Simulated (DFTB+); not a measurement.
# A workflow on TiN4H8 (Ti(NH2)4)

Aim: a single-point energy (GFN1-xTB), then a single-point energy, then a single-point energy, then a single-point energy of TiN4H8 (Ti(NH2)4). The setting varied is the mixer. 

The calculation is run with DFTB+ 25.1.

2 further runs of the same task are left out: 2 set aside as unsound or not needed.

**1. The molecule**

TiN4H8 has 13 atoms, charge 0, and is taken as a singlet. SMILES: `[NH2][Ti]([NH2])([NH2])[NH2]`. Geometry: a GFN2-xTB relaxation, a rough one for these elements and not checked as a minimum. This is one conformer, not always the lowest.

Bond lengths: Ti1–N2 1.872 Å, Ti1–N5 1.872 Å, Ti1–N8 1.873 Å, Ti1–N11 1.872 Å, N2–H3 1.023 Å, N2–H4 1.021 Å, N5–H6 1.020 Å, N5–H7 1.022 Å, N8–H9 1.022 Å, N8–H10 1.021 Å, N11–H12 1.021 Å, N11–H13 1.022 Å. Some angles: N2–Ti1–N5 108.8°, N2–Ti1–N8 108.7°, N2–Ti1–N11 111.0°, N5–Ti1–N8 110.9°, N5–Ti1–N11 108.8°, N8–Ti1–N11 108.7°, Ti1–N2–H3 122.5°, Ti1–N2–H4 123.3°, Ti1–N5–H6 123.6°, Ti1–N5–H7 122.4°.

**2. A single-point energy at GFN1-xTB (run 1)**

dftb_in.hsd reads:

```
# GFN1-XTB single point
Geometry = GenFormat {
  13 C
  Ti N H
     1  1      0.001880      0.000080      0.002850
     2  2      0.089500     -0.012880      1.872560
     3  3      0.133490     -0.878570      2.415130
     4  3     -0.339500      0.704270      2.458320
     5  2      1.741450     -0.080320     -0.683000
     6  3      2.580300     -0.029820     -0.104060
     7  3      1.979340      0.262430     -1.616170
     8  2     -0.861630      1.568560     -0.546360
     9  3     -0.355820      2.443270     -0.700610
    10  3     -1.684980      1.570420     -1.149380
    11  2     -0.965740     -1.470720     -0.632780
    12  3     -0.548600     -2.221210     -1.184380
    13  3     -1.769710     -1.855500     -0.132110
}

Hamiltonian = xTB {
  Method = "GFN1-xTB"
  MaxSCCIterations = 100
  Mixer = Broyden {}
  Filling = Fermi {
    Temperature [Kelvin] = 300
  }
}

Options {
  WriteResultsTag = Yes
}

ParserOptions {
  ParserVersion = 14
}
```

Run with:

```
$ dftb+ > run.log
```

Output:

```text
|  DFTB+ development version (commit: a23bfb2)

Reading input file 'dftb_in.hsd'
Parser version: 14

--------------------------------------------------------------------------------

Processed input in HSD format written to 'dftb_pin.hsd'

Starting initialization...
--------------------------------------------------------------------------------
OpenMP threads:              1
Chosen random seed:          10001525
Current stacksize:           unlimited
Mode:                        Static calculation
Self consistent charges:     Yes
SCC-tolerance:                 0.100000E-04
Max. scc iterations:                    100
Shell resolved Hubbard:      Yes
Spin polarisation:           No
Nr. of up electrons:            16.000000
Nr. of down electrons:          16.000000
Periodic boundaries:         No
Electronic solver:           Relatively robust
Mixer:                       Broyden mixer
Mixing parameter:                  0.200000
Nr. of chrg. vec. in memory:            100
Max. SCC-cycles:                        100
tblite library version:      0.3.0
-> parametrization:          GFN1-xTB
-> repulsion:                Yes
-> dispersion:               Yes
-> halogen bonding:          Yes
-> electrostatics:           Yes
   -> isotropic:             Yes
   -> anisotropic:           No
   -> third-order:           Yes
Electronic temperature:              0.950045E-03 H      0.258520E-01 eV
Initial charges:             Set automatically (system chrg:   0.000E+00)
Included shells:            Ti:  d, s, p
                             N:  s, p
                             H:  s, s2
Extra options:
                             Mulliken analysis

--------------------------------------------------------------------------------

***  Geometry step: 0

 iSCC Total electronic   Diff electronic      SCC error
    1   -0.16793597E+02    0.00000000E+00    0.17628343E+01
    2   -0.18542396E+02   -0.16793597E+02    0.10064389E+01
    3   -0.18568101E+02   -0.17487997E+01    0.62136220E+00
    4   -0.18546247E+02   -0.25704502E-01    0.21737409E+00
    5   -0.18558803E+02    0.21854012E-01    0.34301291E+00
    6   -0.18568698E+02   -0.12556647E-01    0.29106300E+00
    7   -0.18573389E+02   -0.98941427E-02    0.21718911E+00
    8   -0.18580261E+02   -0.46909930E-02    0.95857228E-02
    9   -0.18580271E+02   -0.68729235E-02    0.66003870E-02
   10   -0.18580275E+02   -0.99365938E-05    0.38942623E-02
   11   -0.18580277E+02   -0.38886516E-05    0.12995062E-02
   12   -0.18580278E+02   -0.20231316E-05    0.33911536E-03
   13   -0.18580278E+02   -0.19528557E-06    0.17134142E-03
   14   -0.18580278E+02   -0.13744032E-07    0.12874155E-05

Total Energy:                      -18.4128112019 H         -501.0381 eV
Extrapolated to 0K:                -18.4128112019 H         -501.0381 eV
Total Mermin free energy:          -18.4128112019 H         -501.0381 eV
Force related energy:              -18.4128112019 H         -501.0381 eV

--------------------------------------------------------------------------------
--------------------------------------------------------------------------------
SCC                                    +       0.02 ( 81.2%)       0.02 ( 88.0%)
--------------------------------------------------------------------------------
Missing                                +       0.00 ( 18.8%)       0.00 ( 12.0%)
Total                                  =       0.02 (100.0%)       0.03 (100.0%)
--------------------------------------------------------------------------------
```

detailed.out:

```text
Fermi distribution function

Calculation with static geometry

********************************************************************************
 iSCC Total electronic   Diff electronic      SCC error
   14   -0.18580278E+02   -0.13744032E-07    0.12874155E-05
********************************************************************************

 Total charge:    -0.00000000

 Atomic gross charges (e)
 Atom           Charge
    1       0.58577303
    2      -0.57442918
    3       0.21301720
    4       0.21530648
    5      -0.57488978
    6       0.21537986
    7       0.21315833
    8      -0.57489253
    9       0.21305075
   10       0.21513261
   11      -0.57503703
   12       0.21525801
   13       0.21317227

Nr. of electrons (up):     32.00000000
Atom populations (up)
 Atom       Population
    1       3.41422697
    2       5.57442918
    3       0.78698280
    4       0.78469352
    5       5.57488978
    6       0.78462014
    7       0.78684167
    8       5.57489253
    9       0.78694925
   10       0.78486739
   11       5.57503703
   12       0.78474199
   13       0.78682773

l-shell populations (up)
 Atom Sh.   l       Population
    1   1   2       1.65118642
    1   2   0       0.90544192
    1   3   1       0.85759863
    2   1   0       1.39773377
    2   2   1       4.17669541
    3   1   0       0.76616707
    3   2   0       0.02081573
    4   1   0       0.76362827
    4   2   0       0.02106525
    5   1   0       1.39747001
    5   2   1       4.17741977
    6   1   0       0.76368154
    6   2   0       0.02093860
    7   1   0       0.76610563
    7   2   0       0.02073604
    8   1   0       1.39798551
    8   2   1       4.17690702
    9   1   0       0.76604879
    9   2   0       0.02090046
   10   1   0       0.76381935
   10   2   0       0.02104804
   11   1   0       1.39776119
   11   2   1       4.17727584
   12   1   0       0.76377640
   12   2   0       0.02096559
   13   1   0       0.76606817
   13   2   0       0.02075957

Orbital populations (up)
 Atom Sh.   l   m       Population  Label
    1   1   2  -2       0.37625735  d_xy
    1   1   2  -1       0.32699760  d_yz
    1   1   2   0       0.27589482  d_z2
    1   1   2   1       0.31097226  d_xz
    1   1   2   2       0.36106438  d_x2-y2
    1   2   0   0       0.90544192  s
    1   3   1  -1       0.27914743  p_y
    1   3   1   0       0.28510111  p_z
    1   3   1   1       0.29335009  p_x
    2   1   0   0       1.39773377  s
    2   2   1  -1       1.16279359  p_y
    2   2   1   0       1.37077289  p_z
    2   2   1   1       1.64312893  p_x
    3   1   0   0       0.76616707  s
    3   2   0   0       0.02081573  s2
    4   1   0   0       0.76362827  s
    4   2   0   0       0.02106525  s2
    5   1   0   0       1.39747001  s
    5   2   1  -1       1.67293845  p_y
    5   2   1   0       1.17191501  p_z
    5   2   1   1       1.33256631  p_x
    6   1   0   0       0.76368154  s
    6   2   0   0       0.02093860  s2
    7   1   0   0       0.76610563  s
    7   2   0   0       0.02073604  s2
    8   1   0   0       1.39798551  s
    8   2   1  -1       1.32049864  p_y
    8   2   1   0       1.57756098  p_z
    8   2   1   1       1.27884741  p_x
    9   1   0   0       0.76604879  s
    9   2   0   0       0.02090046  s2
   10   1   0   0       0.76381935  s
   10   2   0   0       0.02104804  s2
   11   1   0   0       1.39776119  s
   11   2   1  -1       1.40541521  p_y
   11   2   1   0       1.45264594  p_z
   11   2   1   1       1.31921469  p_x
   12   1   0   0       0.76377640  s
   12   2   0   0       0.02096559  s2
   13   1   0   0       0.76606817  s
   13   2   0   0       0.02075957  s2

Fermi level:                        -0.3434976037 H           -9.3470 eV
Band energy:                       -16.9175013683 H         -460.3486 eV
TS:                                  0.0000000000 H            0.0000 eV
Band free energy (E-TS):           -16.9175013683 H         -460.3486 eV
Extrapolated E(0K):                -16.9175013683 H         -460.3486 eV
Input / Output electrons (q):     32.0000000000     32.0000000000

Energy H0:                         -18.7211549631 H         -509.4285 eV
Energy SCC:                          0.1408774191 H            3.8335 eV
Total Electronic energy:           -18.5802775440 H         -505.5951 eV
Repulsive energy:                    0.1719348492 H            4.6786 eV
Halogen correction energy:           0.0000000000 H            0.0000 eV
Total energy:                      -18.4128112019 H         -501.0381 eV
Extrapolated to 0:                 -18.4128112019 H         -501.0381 eV
Total Mermin free energy:          -18.4128112019 H         -501.0381 eV
Force related energy:              -18.4128112019 H         -501.0381 eV

Non-constrained calculation

SCC converged

Dipole moment:   -0.00979450   -0.01178739   -0.02585877 au
Dipole moment:   -0.02489515   -0.02996057   -0.06572644 Debye
```

It wrote band.out:

```text
 KPT            1  SPIN            1  KWEIGHT    1.0000000000000000     
     1    -22.0590  2.00000
     2    -19.5807  2.00000
     3    -19.5798  2.00000
     4    -19.5602  2.00000
     5    -14.2566  2.00000
     6    -14.2146  2.00000
     7    -14.2136  2.00000
     8    -14.1266  2.00000
     9    -13.9344  2.00000
    10    -12.1896  2.00000
    11    -12.1880  2.00000
    12    -12.0502  2.00000
    13    -10.6725  2.00000
    14    -10.5272  2.00000
    15    -10.5118  2.00000
    16    -10.5095  2.00000
    17     -8.1846  0.00000
    18     -8.0033  0.00000
    19     -7.0719  0.00000
    20     -7.0637  0.00000
    21     -7.0588  0.00000
    22     -3.2829  0.00000
    23     -2.6894  0.00000
    24     -2.5440  0.00000
    25     -2.5421  0.00000
    26     -1.2376  0.00000
    27     -1.0580  0.00000
    28     -1.0540  0.00000
    29     -0.9165  0.00000
    30      6.9882  0.00000
    31      6.9963  0.00000
    32      7.3116  0.00000
    33      7.6446  0.00000
    34     11.3163  0.00000
    35     11.6713  0.00000
    36     11.7001  0.00000
    37     13.6718  0.00000
    38     13.9455  0.00000
    39     13.9504  0.00000
    40     14.7462  0.00000
    41     20.4279  0.00000
```

Wall time 0.08 s (1 thread of Intel Xeon at 2.70GHz, shared host).

(Continued in part 2 of 3.)
